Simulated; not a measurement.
Write a Python script for the program's Python interface that makes a ladder of basis sets of H4INSi, SMILES N[SiH2]I. Settings (for the species named): Hartree-Fock, def2-SVP basis, multiplicity 1. The script varies basis: def2-SVP, def2-SVPD, def2-TZVP, def2-TZVPP.

```xyz
7

N    -1.0049    0.0248   -0.3678
Si    0.4682    0.1040    0.3587
I     0.8854   -2.1076    1.2360
H    -0.9837   -0.6398   -1.1005
H    -1.2116    0.9434   -0.8776
H     0.4475    1.1588    1.4106
H     1.4605    0.4483   -0.7051
```

The script, `h4insi_basis.py`:
```python
import warnings

import dft as az
from ase import Atoms

config = {
    "functional": "hf",
}


def main() -> None:
    warnings.simplefilter("ignore", az.DeckWarning)

    atoms = Atoms(["N", "Si", "I", "H", "H", "H", "H"], positions=[
        (-1.0049, 0.0248, -0.3678),
        (0.4682, 0.104, 0.3587),
        (0.8854, -2.1076, 1.236),
        (-0.9837, -0.6398, -1.1005),
        (-1.2116, 0.9434, -0.8776),
        (0.4475, 1.1588, 1.4106),
        (1.4605, 0.4483, -0.7051),
    ])
    system = az.Crystal.molecule_from_ase(atoms)

    job = system.calculation().functional(config["functional"])

    energies = {}
    for basis in ["def2-SVP", "def2-SVPD", "def2-TZVP", "def2-TZVPP"]:
        summary = job.basis(gaussian=basis).run(threads=1).report
        size = summary["n_frozen"] + summary["n_occupied"][0] + summary["n_virtual"][0]
        energies[basis] = (summary["reference_energy_ev"] / 27.211386246, summary["free_energy_ev"] / 27.211386246)
        print(f"{basis:14s} {size:4d} orbitals  reference {energies[basis][0]:14.6f} Ha  total {energies[basis][1]:14.6f} Ha")

    last = energies["def2-TZVPP"][1]
    for basis, (_, total) in energies.items():
        print(f"{basis:14s} lies {27.211386 * (total - last):9.4f} eV above def2-TZVPP")


if __name__ == "__main__":
    main()
```

```console
$ python h4insi_basis.py
def2-SVP         78 orbitals  reference    -642.276232 Ha  total    -642.276232 Ha
def2-SVPD       111 orbitals  reference    -642.286021 Ha  total    -642.286021 Ha
def2-TZVP       142 orbitals  reference    -642.462306 Ha  total    -642.462306 Ha
def2-TZVPP      179 orbitals  reference    -642.464670 Ha  total    -642.464670 Ha
def2-SVP       lies    5.1276 eV above def2-TZVPP
def2-SVPD      lies    4.8613 eV above def2-TZVPP
def2-TZVP      lies    0.0643 eV above def2-TZVPP
def2-TZVPP     lies    0.0000 eV above def2-TZVPP
```

Against def2-SVP: def2-SVPD -9.8 mHa, def2-TZVP -186.1 mHa and def2-TZVPP -188.4 mHa. The last step alone is -2.36 mHa (these two sets differ little on atoms other than hydrogen). From the first set to the last the time grows from 0.8 to 3.6 s.

What to keep in mind:
- These settings explore the input space; basis and method may be short of convergence.
- The geometry is a force-field or estimated start, not a minimum of this method, and the last set is no limit. Much of the fall in a total is atomic energy, which cancels in bond and reaction energies.
- def2 sets replace the cores of elements past krypton by effective core potentials.
- It ran for 8 s on 1 thread of Arm Neoverse V1, with other jobs on the host, peak memory 0.45 GiB.
